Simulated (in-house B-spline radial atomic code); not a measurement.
# Cn⁶⁺: binding energies from hole states

Aim: binding energies of the shells of Cn⁶⁺, from runs with electrons taken out, set against the orbital energies of the parent.

Program: in-house B-spline radial atomic code version 1. Level of theory: Dirac-Hartree-Fock, average of configuration, Fermi nucleus, basis-set limit. These are calculated values, not measurements, unless marked.

## 1. The atom as given

| Property | Result |
| --- | --- |
| element | copernicium (Z = 112) |
| charge | +6 |
| electrons | 106 |
| configuration | [Rn] 5f14 6d5 7s1 |
| Hamiltonian | Dirac-Coulomb |
| nucleus | Fermi, rms radius 6.072 fm |

The outer shells:

[Rn] 5f14 6d5 7s1
```
[Rn] core
5f [↑↓][↑↓][↑↓][↑↓][↑↓][↑↓][↑↓]
6d [↑ ][↑ ][↑ ][↑ ][↑ ]
7s [↑ ]
```

The boxes draw the filling by Hund's rule, which heavy ions in jj coupling don't follow; these runs average over all states of the configuration.

The configuration is taken from the isoelectronic series, and need not be the lowest at this charge.

Input settings:

```ini
Z = 112
electrons = 106.0
configuration = [Rn] 5f14 6d5 7s1
hamiltonian = dirac
method = hf
spin_polarised = False
nucleus = fermi
rms_radius = 6.071585889341805
mass_number = 285
atomic_mass = 285.177227
speed_of_light = 137.035999084
```

This reference run was done before. Its total energy is -47319.234459 hartree, and its levels are (the highest eight at most):

```tsv
orbital	occupation	energy (eV)	<r> (bohr)
6s1/2	2	-235.97	0.9318
6p1/2	2	-192.15	0.9872
5f5/2	6	-173.21	0.6973
5f7/2	8	-166.65	0.7133
6p3/2	4	-143.20	1.190
6d3/2	2	-90.980	1.423
6d5/2	3	-86.790	1.492
7s1/2	1	-77.865	1.953
```

## 2. The 4f5/2 hole

In configurations, a minus sign after the shell means j = l − 1/2 and a plus sign j = l + 1/2; the count of electrons follows.

The settings differ from step 1 so:

```diff
@@ -1,4 +1,4 @@
 Z = 112
-electrons = 106.0
-configuration = [Rn] 5f14 6d5 7s1
+electrons = 105.0
+configuration = 1s2 2s2 2p6 3s2 3p6 3d10 4s2 4p6 4d10 4f-5 4f+8 5s2 5p6 5d10 5f14 6s2 6p6 6d5 7s1
 hamiltonian = dirac
```

Results of the run (chosen fields of its result record, rounded):

```text
status: converged
iterations: 10
energy [hartree]: {"total": -47278.0826744, "kinetic": 67414.1269873, "nuclear": -130416.376601, "coulomb": 16390.2510717, "exact_exchange": -666.084132315}
breit [hartree]: {"gaunt": 88.67433, "retardation": -8.973562, "frequency_dependence": -2.55384}
qed [hartree]: {"uehling": -30.98425, "wichmann_kroll": 1.957762}
recoil [hartree]: 0.04391984
orbitals [hartree, bohr; first row names the columns]:
  - ["name", "occ", "eps", "<r>"]
  - ["1s1/2", 2.0, -7076.2217, 0.009823]
  - ["2s1/2", 2.0, -1450.3678, 0.040268]
  - ["2p1/2", 2.0, -1411.1878, 0.031273]
  - ["2p3/2", 4.0, -1012.6099, 0.044632]
  - ["3s1/2", 2.0, -396.38064, 0.10672]
  - ["3p1/2", 2.0, -377.51243, 0.098713]
  - ["3p3/2", 4.0, -280.55043, 0.12242]
  - ["3d3/2", 4.0, -251.36009, 0.10444]
  - ["3d5/2", 6.0, -234.98698, 0.11093]
  - ["4s1/2", 2.0, -118.62827, 0.22878]
  - ["4p1/2", 2.0, -109.36096, 0.22433]
  - ["4p3/2", 4.0, -81.410027, 0.26645]
  - ["4d3/2", 4.0, -66.998259, 0.25794]
  - ["4d5/2", 6.0, -62.594222, 0.26913]
  - ["4f5/2", 5.0, -43.933202, 0.24976]
  - ["4f7/2", 8.0, -42.669021, 0.25324]
  - ["5s1/2", 2.0, -34.508507, 0.45373]
  - ["5p1/2", 2.0, -30.310244, 0.46124]
  - ["5p3/2", 4.0, -22.27899, 0.54215]
  - ["5d3/2", 4.0, -16.07383, 0.57286]
  - ["5d5/2", 6.0, -14.910192, 0.59693]
  - ["5f5/2", 6.0, -7.4186573, 0.67843]
  - ["5f7/2", 8.0, -7.1837069, 0.69364]
  - ["6s1/2", 2.0, -9.5461745, 0.91785]
  - ["6p1/2", 2.0, -7.9013905, 0.9693]
  - ["6p3/2", 4.0, -6.0132589, 1.161]
  - ["6d3/2", 2.0, -4.0125692, 1.3661]
  - ["6d5/2", 3.0, -3.8398437, 1.4285]
  - ["7s1/2", 1.0, -3.3919597, 1.8731]
sum_r [bohr^k]: {"-1": 1165.323, "1": 47.01869, "2": 41.27243}
energy_minus_base [hartree]: 41.1517843
```

Run time: 2.7 s. Hardware: 1 thread, shared host.

energy_minus_base is the energy less that of the reference run.

Radial density 4πr²n(r) and radial functions P(r) = rR(r):

```tsv
r (bohr)	4πr²n	4f7/2	6d5/2	7s1/2
0.00134	97.13	0.0000	0.0000	0.0844
0.00209	138.9	0.0000	0.0001	0.0958
0.00327	180.3	0.0000	0.0005	0.0987
0.00511	203.4	0.0001	0.0017	0.0834
0.00800	193.0	0.0005	0.0056	0.0382
0.0125	170.3	0.0023	0.0172	-0.0399
0.0196	191.2	0.0112	0.0485	-0.1223
0.0306	227.3	0.0487	0.1169	-0.1236
0.0479	193.1	0.1856	0.2208	0.0325
0.0748	218.3	0.5724	0.2584	0.1934
0.117	194.9	1.3253	0.0297	-0.0033
0.183	169.6	2.0486	-0.3351	-0.2619
0.286	124.5	1.8267	-0.0995	0.1771
0.448	75.49	0.7646	0.5133	0.2120
0.700	51.96	0.1165	0.0321	-0.5059
1.10	20.36	0.0044	-0.9072	0.0819
1.71	5.545	0.0000	-0.7951	0.9009
2.68	0.4351	0.0000	-0.2080	0.4738
4.19	0.002683	0.0000	-0.0116	0.0461
6.56	2.004e-07	0.0000	-0.0001	0.0004
```

Clear maxima of the radial density (full grid of the record): 0.0051, 0.031, 0.094, 0.23 bohr.

X-ray form factor of the spherical density:

```tsv
sinθ/λ (1/Å)	f (electrons)
0	105.000
0.1	102.089
0.2	94.692
0.3	85.519
0.4	76.622
0.6	62.172
0.8	51.790
1	44.276
1.4	34.442
1.8	27.816
2.5	19.336
4	12.014
6	7.474
```

## 3. The 4f7/2 hole

Input settings:

```ini
Z = 112
electrons = 105.0
configuration = 1s2 2s2 2p6 3s2 3p6 3d10 4s2 4p6 4d10 4f-6 4f+7 5s2 5p6 5d10 5f14 6s2 6p6 6d5 7s1
hamiltonian = dirac
method = hf
spin_polarised = False
nucleus = fermi
rms_radius = 6.071585889341805
mass_number = 285
atomic_mass = 285.177227
speed_of_light = 137.035999084
```

Result record:

```text
status: converged
iterations: 10
energy [hartree]: {"total": -47279.3786547, "kinetic": 67417.7806778, "nuclear": -130423.628345, "coulomb": 16392.6396178, "exact_exchange": -666.170604979}
breit [hartree]: {"gaunt": 88.70223, "retardation": -8.973595, "frequency_dependence": -2.553046}
qed [hartree]: {"uehling": -30.98405, "wichmann_kroll": 1.957749}
recoil [hartree]: 0.04391582
orbitals [hartree, bohr; first row names the columns]:
  - ["name", "occ", "eps", "<r>"]
  - ["1s1/2", 2.0, -7076.155, 0.009823]
  - ["2s1/2", 2.0, -1450.2979, 0.040268]
  - ["2p1/2", 2.0, -1411.1201, 0.031273]
  - ["2p3/2", 4.0, -1012.5376, 0.044631]
  - ["3s1/2", 2.0, -396.32191, 0.10673]
  - ["3p1/2", 2.0, -377.5047, 0.098728]
  - ["3p3/2", 4.0, -280.45824, 0.12242]
  - ["3d3/2", 4.0, -251.4185, 0.10449]
  - ["3d5/2", 6.0, -234.84474, 0.1109]
  - ["4s1/2", 2.0, -118.60576, 0.2288]
  - ["4p1/2", 2.0, -109.44008, 0.22434]
  - ["4p3/2", 4.0, -81.353522, 0.26651]
  - ["4d3/2", 4.0, -67.152862, 0.25787]
  - ["4d5/2", 6.0, -62.469908, 0.26926]
  - ["4f5/2", 6.0, -43.981831, 0.24809]
  - ["4f7/2", 7.0, -42.598845, 0.25506]
  - ["5s1/2", 2.0, -34.505487, 0.45376]
  - ["5p1/2", 2.0, -30.32268, 0.46118]
  - ["5p3/2", 4.0, -22.2729, 0.54225]
  - ["5d3/2", 4.0, -16.086854, 0.57268]
  - ["5d5/2", 6.0, -14.900127, 0.59716]
  - ["5f5/2", 6.0, -7.4385165, 0.67887]
  - ["5f7/2", 8.0, -7.1691156, 0.69309]
  - ["6s1/2", 2.0, -9.5461273, 0.91787]
  - ["6p1/2", 2.0, -7.9030049, 0.9692]
  - ["6p3/2", 4.0, -6.012597, 1.1611]
  - ["6d3/2", 2.0, -4.0140259, 1.3657]
  - ["6d5/2", 3.0, -3.8387618, 1.4288]
  - ["7s1/2", 1.0, -3.3919472, 1.8731]
sum_r [bohr^k]: {"-1": 1165.387, "1": 47.01856, "2": 41.27708}
energy_minus_base [hartree]: 39.8558039
```

It took 2.6 s on 1 thread, shared host.

## 4. The 5s hole

Input settings:

```ini
Z = 112
electrons = 105.0
configuration = 1s2 2s2 2p6 3s2 3p6 3d10 4s2 4p6 4d10 4f14 5s1 5p6 5d10 5f14 6s2 6p6 6d5 7s1
hamiltonian = dirac
method = hf
spin_polarised = False
nucleus = fermi
rms_radius = 6.071585889341805
mass_number = 285
atomic_mass = 285.177227
speed_of_light = 137.035999084
```

Result record:

```text
status: converged
iterations: 13
energy [hartree]: {"total": -47286.471083, "kinetic": 67384.4671843, "nuclear": -130444.09296, "coulomb": 16440.3484982, "exact_exchange": -667.193805417}
breit [hartree]: {"gaunt": 88.61365, "retardation": -8.961338, "frequency_dependence": -2.553753}
qed [hartree]: {"uehling": -30.93527, "wichmann_kroll": 1.95496}
recoil [hartree]: 0.04388206
orbitals [hartree, bohr; first row names the columns]:
  - ["name", "occ", "eps", "<r>"]
  - ["1s1/2", 2.0, -7075.603, 0.0098229]
  - ["2s1/2", 2.0, -1449.4885, 0.040266]
  - ["2p1/2", 2.0, -1410.3913, 0.03127]
  - ["2p3/2", 4.0, -1011.7264, 0.044627]
  - ["3s1/2", 2.0, -395.32066, 0.10674]
  - ["3p1/2", 2.0, -376.52601, 0.098723]
  - ["3p3/2", 4.0, -279.51841, 0.12244]
  - ["3d3/2", 4.0, -250.42971, 0.10449]
  - ["3d5/2", 6.0, -233.93757, 0.11094]
  - ["4s1/2", 2.0, -117.8589, 0.22939]
  - ["4p1/2", 2.0, -108.69808, 0.22476]
  - ["4p3/2", 4.0, -80.806454, 0.26702]
  - ["4d3/2", 4.0, -66.531583, 0.25867]
  - ["4d5/2", 6.0, -61.99945, 0.27004]
  - ["4f5/2", 6.0, -43.287195, 0.24941]
  - ["4f7/2", 8.0, -41.970796, 0.25469]
  - ["5s1/2", 1.0, -34.250104, 0.45848]
  - ["5p1/2", 2.0, -29.988651, 0.46318]
  - ["5p3/2", 4.0, -22.057111, 0.54513]
  - ["5d3/2", 4.0, -15.969843, 0.57573]
  - ["5d5/2", 6.0, -14.808705, 0.60012]
  - ["5f5/2", 6.0, -7.3842476, 0.6837]
  - ["5f7/2", 8.0, -7.132565, 0.69861]
  - ["6s1/2", 2.0, -9.5111547, 0.91965]
  - ["6p1/2", 2.0, -7.8882026, 0.97119]
  - ["6p3/2", 4.0, -5.9974981, 1.1637]
  - ["6d3/2", 2.0, -4.0058556, 1.3689]
  - ["6d5/2", 3.0, -3.83194, 1.4319]
  - ["7s1/2", 1.0, -3.5321398, 1.8729]
sum_r [bohr^k]: {"-1": 1165.568, "1": 46.99352, "2": 41.39863}
energy_minus_base [hartree]: 32.7633757
```

Wall time 3 s (1 thread, shared host).

## 5. The 5p1/2 hole

Input settings:

```ini
Z = 112
electrons = 105.0
configuration = 1s2 2s2 2p6 3s2 3p6 3d10 4s2 4p6 4d10 4f14 5s2 5p-1 5p+4 5d10 5f14 6s2 6p6 6d5 7s1
hamiltonian = dirac
method = hf
spin_polarised = False
nucleus = fermi
rms_radius = 6.071585889341805
mass_number = 285
atomic_mass = 285.177227
speed_of_light = 137.035999084
```

Result record:

```text
status: converged
iterations: 10
energy [hartree]: {"total": -47290.6354293, "kinetic": 67390.597705, "nuclear": -130454.623878, "coulomb": 16440.8831951, "exact_exchange": -667.492451602}
breit [hartree]: {"gaunt": 88.56648, "retardation": -8.959983, "frequency_dependence": -2.557605}
qed [hartree]: {"uehling": -30.96724, "wichmann_kroll": 1.956505}
recoil [hartree]: 0.0440335
orbitals [hartree, bohr; first row names the columns]:
  - ["name", "occ", "eps", "<r>"]
  - ["1s1/2", 2.0, -7075.696, 0.0098228]
  - ["2s1/2", 2.0, -1449.5317, 0.040265]
  - ["2p1/2", 2.0, -1410.3742, 0.031271]
  - ["2p3/2", 4.0, -1011.7429, 0.044626]
  - ["3s1/2", 2.0, -395.34596, 0.10673]
  - ["3p1/2", 2.0, -376.48552, 0.098734]
  - ["3p3/2", 4.0, -279.51717, 0.12244]
  - ["3d3/2", 4.0, -250.41392, 0.10449]
  - ["3d5/2", 6.0, -233.93238, 0.11094]
  - ["4s1/2", 2.0, -117.89668, 0.22917]
  - ["4p1/2", 2.0, -108.63163, 0.22499]
  - ["4p3/2", 4.0, -80.811309, 0.2671]
  - ["4d3/2", 4.0, -66.499089, 0.25859]
  - ["4d5/2", 6.0, -61.995797, 0.27009]
  - ["4f5/2", 6.0, -43.262606, 0.24937]
  - ["4f7/2", 8.0, -41.961047, 0.25473]
  - ["5s1/2", 2.0, -34.162528, 0.45545]
  - ["5p1/2", 1.0, -30.19934, 0.46483]
  - ["5p3/2", 4.0, -22.14451, 0.54443]
  - ["5d3/2", 4.0, -15.874409, 0.57692]
  - ["5d5/2", 6.0, -14.832754, 0.59973]
  - ["5f5/2", 6.0, -7.3551074, 0.68501]
  - ["5f7/2", 8.0, -7.1402468, 0.69825]
  - ["6s1/2", 2.0, -9.5289875, 0.91972]
  - ["6p1/2", 2.0, -7.8688777, 0.97101]
  - ["6p3/2", 4.0, -6.0044026, 1.163]
  - ["6d3/2", 2.0, -3.9993446, 1.3704]
  - ["6d5/2", 3.0, -3.8338614, 1.4313]
  - ["7s1/2", 1.0, -3.3879845, 1.8754]
sum_r [bohr^k]: {"-1": 1165.664, "1": 46.9902, "2": 41.39578}
energy_minus_base [hartree]: 28.5990294
```

Run time: 2.6 s. Hardware: 1 thread, shared host.

## 6. The 5p3/2 hole

Input settings:

```ini
Z = 112
electrons = 105.0
configuration = 1s2 2s2 2p6 3s2 3p6 3d10 4s2 4p6 4d10 4f14 5s2 5p-2 5p+3 5d10 5f14 6s2 6p6 6d5 7s1
hamiltonian = dirac
method = hf
spin_polarised = False
nucleus = fermi
rms_radius = 6.071585889341805
mass_number = 285
atomic_mass = 285.177227
speed_of_light = 137.035999084
```

Result record:

```text
status: converged
iterations: 10
energy [hartree]: {"total": -47298.4503281, "kinetic": 67426.8416805, "nuclear": -130510.972432, "coulomb": 16453.4805629, "exact_exchange": -667.800139266}
breit [hartree]: {"gaunt": 88.64403, "retardation": -8.961126, "frequency_dependence": -2.541505}
qed [hartree]: {"uehling": -30.98132, "wichmann_kroll": 1.957548}
recoil [hartree]: 0.04389811
orbitals [hartree, bohr; first row names the columns]:
  - ["name", "occ", "eps", "<r>"]
  - ["1s1/2", 2.0, -7075.3245, 0.0098229]
  - ["2s1/2", 2.0, -1449.294, 0.040266]
  - ["2p1/2", 2.0, -1410.1698, 0.031271]
  - ["2p3/2", 4.0, -1011.5043, 0.044628]
  - ["3s1/2", 2.0, -395.14763, 0.10673]
  - ["3p1/2", 2.0, -376.33074, 0.098725]
  - ["3p3/2", 4.0, -279.31375, 0.12246]
  - ["3d3/2", 4.0, -250.23268, 0.10449]
  - ["3d5/2", 6.0, -233.73727, 0.11095]
  - ["4s1/2", 2.0, -117.72165, 0.22924]
  - ["4p1/2", 2.0, -108.53007, 0.2248]
  - ["4p3/2", 4.0, -80.631903, 0.2675]
  - ["4d3/2", 4.0, -66.368526, 0.25881]
  - ["4d5/2", 6.0, -61.832808, 0.2702]
  - ["4f5/2", 6.0, -43.117767, 0.24958]
  - ["4f7/2", 8.0, -41.7984, 0.25485]
  - ["5s1/2", 2.0, -34.119197, 0.45532]
  - ["5p1/2", 2.0, -30.031134, 0.4633]
  - ["5p3/2", 3.0, -22.107997, 0.54734]
  - ["5d3/2", 4.0, -15.930677, 0.57642]
  - ["5d5/2", 6.0, -14.707185, 0.60143]
  - ["5f5/2", 6.0, -7.3531474, 0.6857]
  - ["5f7/2", 8.0, -7.0822986, 0.70141]
  - ["6s1/2", 2.0, -9.5136036, 0.92116]
  - ["6p1/2", 2.0, -7.8844634, 0.97213]
  - ["6p3/2", 4.0, -5.9926571, 1.1626]
  - ["6d3/2", 2.0, -4.0049878, 1.3695]
  - ["6d5/2", 3.0, -3.8279649, 1.4333]
  - ["7s1/2", 1.0, -3.385631, 1.8766]
sum_r [bohr^k]: {"-1": 1166.167, "1": 46.96784, "2": 41.41127}
energy_minus_base [hartree]: 20.7841305
```

Wall time 2.6 s (1 thread, shared host).

## 7. The 5d3/2 hole

Input settings:

```ini
Z = 112
electrons = 105.0
configuration = 1s2 2s2 2p6 3s2 3p6 3d10 4s2 4p6 4d10 4f14 5s2 5p6 5d-3 5d+6 5f14 6s2 6p6 6d5 7s1
hamiltonian = dirac
method = hf
spin_polarised = False
nucleus = fermi
rms_radius = 6.071585889341805
mass_number = 285
atomic_mass = 285.177227
speed_of_light = 137.035999084
```

Result record:

```text
status: converged
iterations: 10
energy [hartree]: {"total": -47304.5838711, "kinetic": 67433.7151521, "nuclear": -130526.834243, "coulomb": 16456.9097935, "exact_exchange": -668.37457417}
breit [hartree]: {"gaunt": 88.67076, "retardation": -8.968556, "frequency_dependence": -2.552015}
qed [hartree]: {"uehling": -30.98113, "wichmann_kroll": 1.957563}
recoil [hartree]: 0.04392746
orbitals [hartree, bohr; first row names the columns]:
  - ["name", "occ", "eps", "<r>"]
  - ["1s1/2", 2.0, -7075.2045, 0.009823]
  - ["2s1/2", 2.0, -1449.2447, 0.040266]
  - ["2p1/2", 2.0, -1410.0864, 0.031271]
  - ["2p3/2", 4.0, -1011.4729, 0.044628]
  - ["3s1/2", 2.0, -395.11689, 0.10673]
  - ["3p1/2", 2.0, -376.2854, 0.098725]
  - ["3p3/2", 4.0, -279.28969, 0.12244]
  - ["3d3/2", 4.0, -250.17638, 0.1045]
  - ["3d5/2", 6.0, -233.70716, 0.11095]
  - ["4s1/2", 2.0, -117.6965, 0.22921]
  - ["4p1/2", 2.0, -108.46994, 0.22483]
  - ["4p3/2", 4.0, -80.620186, 0.26723]
  - ["4d3/2", 4.0, -66.293895, 0.25913]
  - ["4d5/2", 6.0, -61.803186, 0.27023]
  - ["4f5/2", 6.0, -43.063215, 0.24956]
  - ["4f7/2", 8.0, -41.762272, 0.25489]
  - ["5s1/2", 2.0, -34.181427, 0.45567]
  - ["5p1/2", 2.0, -29.914279, 0.46313]
  - ["5p3/2", 4.0, -22.08198, 0.54505]
  - ["5d3/2", 3.0, -15.914409, 0.575]
  - ["5d5/2", 6.0, -14.773833, 0.601]
  - ["5f5/2", 6.0, -7.2618725, 0.68844]
  - ["5f7/2", 8.0, -7.0983058, 0.70109]
  - ["6s1/2", 2.0, -9.5151301, 0.92104]
  - ["6p1/2", 2.0, -7.8650943, 0.97366]
  - ["6p3/2", 4.0, -5.9996882, 1.1642]
  - ["6d3/2", 2.0, -3.9946824, 1.3743]
  - ["6d5/2", 3.0, -3.830326, 1.4328]
  - ["7s1/2", 1.0, -3.385594, 1.8767]
sum_r [bohr^k]: {"-1": 1166.309, "1": 46.95505, "2": 41.40127}
energy_minus_base [hartree]: 14.6505875
```

It took 2.6 s on 1 thread, shared host.

## 8. The 5d5/2 hole

Input settings:

```ini
Z = 112
electrons = 105.0
configuration = 1s2 2s2 2p6 3s2 3p6 3d10 4s2 4p6 4d10 4f14 5s2 5p6 5d-4 5d+5 5f14 6s2 6p6 6d5 7s1
hamiltonian = dirac
method = hf
spin_polarised = False
nucleus = fermi
rms_radius = 6.071585889341805
mass_number = 285
atomic_mass = 285.177227
speed_of_light = 137.035999084
```

Result record:

```text
status: converged
iterations: 10
energy [hartree]: {"total": -47305.7098597, "kinetic": 67437.1536821, "nuclear": -130534.209482, "coulomb": 16459.8124978, "exact_exchange": -668.466557507}
breit [hartree]: {"gaunt": 88.68529, "retardation": -8.968637, "frequency_dependence": -2.5511}
qed [hartree]: {"uehling": -30.98092, "wichmann_kroll": 1.957551}
recoil [hartree]: 0.04392218
orbitals [hartree, bohr; first row names the columns]:
  - ["name", "occ", "eps", "<r>"]
  - ["1s1/2", 2.0, -7075.137, 0.009823]
  - ["2s1/2", 2.0, -1449.1872, 0.040266]
  - ["2p1/2", 2.0, -1410.0414, 0.031272]
  - ["2p3/2", 4.0, -1011.4052, 0.044628]
  - ["3s1/2", 2.0, -395.07527, 0.10673]
  - ["3p1/2", 2.0, -376.24978, 0.098725]
  - ["3p3/2", 4.0, -279.2459, 0.12244]
  - ["3d3/2", 4.0, -250.15704, 0.10449]
  - ["3d5/2", 6.0, -233.65279, 0.11095]
  - ["4s1/2", 2.0, -117.66005, 0.22922]
  - ["4p1/2", 2.0, -108.45633, 0.2248]
  - ["4p3/2", 4.0, -80.579589, 0.26725]
  - ["4d3/2", 4.0, -66.295313, 0.25883]
  - ["4d5/2", 6.0, -61.746793, 0.27055]
  - ["4f5/2", 6.0, -43.042347, 0.24961]
  - ["4f7/2", 8.0, -41.719162, 0.2549]
  - ["5s1/2", 2.0, -34.163289, 0.45574]
  - ["5p1/2", 2.0, -30.012637, 0.46362]
  - ["5p3/2", 4.0, -22.002137, 0.54517]
  - ["5d3/2", 4.0, -15.916631, 0.57682]
  - ["5d5/2", 5.0, -14.74967, 0.60031]
  - ["5f5/2", 6.0, -7.3327727, 0.68683]
  - ["5f7/2", 8.0, -7.0282378, 0.70331]
  - ["6s1/2", 2.0, -9.5096189, 0.92142]
  - ["6p1/2", 2.0, -7.8788611, 0.97273]
  - ["6p3/2", 4.0, -5.9939762, 1.1651]
  - ["6d3/2", 2.0, -4.0033722, 1.3703]
  - ["6d5/2", 3.0, -3.8234002, 1.4361]
  - ["7s1/2", 1.0, -3.3849843, 1.877]
sum_r [bohr^k]: {"-1": 1166.375, "1": 46.94821, "2": 41.40416}
energy_minus_base [hartree]: 13.5245989
```

Wall time 2.6 s (1 thread, shared host).

## 9. Results

| hole | ΔSCF (eV) | −ε of the parent (eV) | −ε less ΔSCF (eV) |
| --- | --- | --- | --- |
| 4f5/2 | 1119.80 | 1139.94 | 20.15 |
| 4f7/2 | 1084.53 | 1104.20 | 19.67 |
| 5s | 891.54 | 900.88 | 9.34 |
| 5p1/2 | 778.22 | 787.30 | 9.08 |
| 5p3/2 | 565.57 | 572.64 | 7.08 |
| 5d3/2 | 398.66 | 405.21 | 6.55 |
| 5d5/2 | 368.02 | 374.09 | 6.07 |

**Reading.** Relaxation of the remaining electrons brings each binding energy under −ε, by 20.1 eV for 4f5/2 and 6.07 eV for 5d5/2. The spin-orbit splitting of the 4f hole is 35.27 eV. Two partly filled shells share a symmetry and can mix in the average, which may lower the energy, in these hole states: 5s; 5d3/2; 5d5/2. Values are for the free ion, measured from the vacuum level.
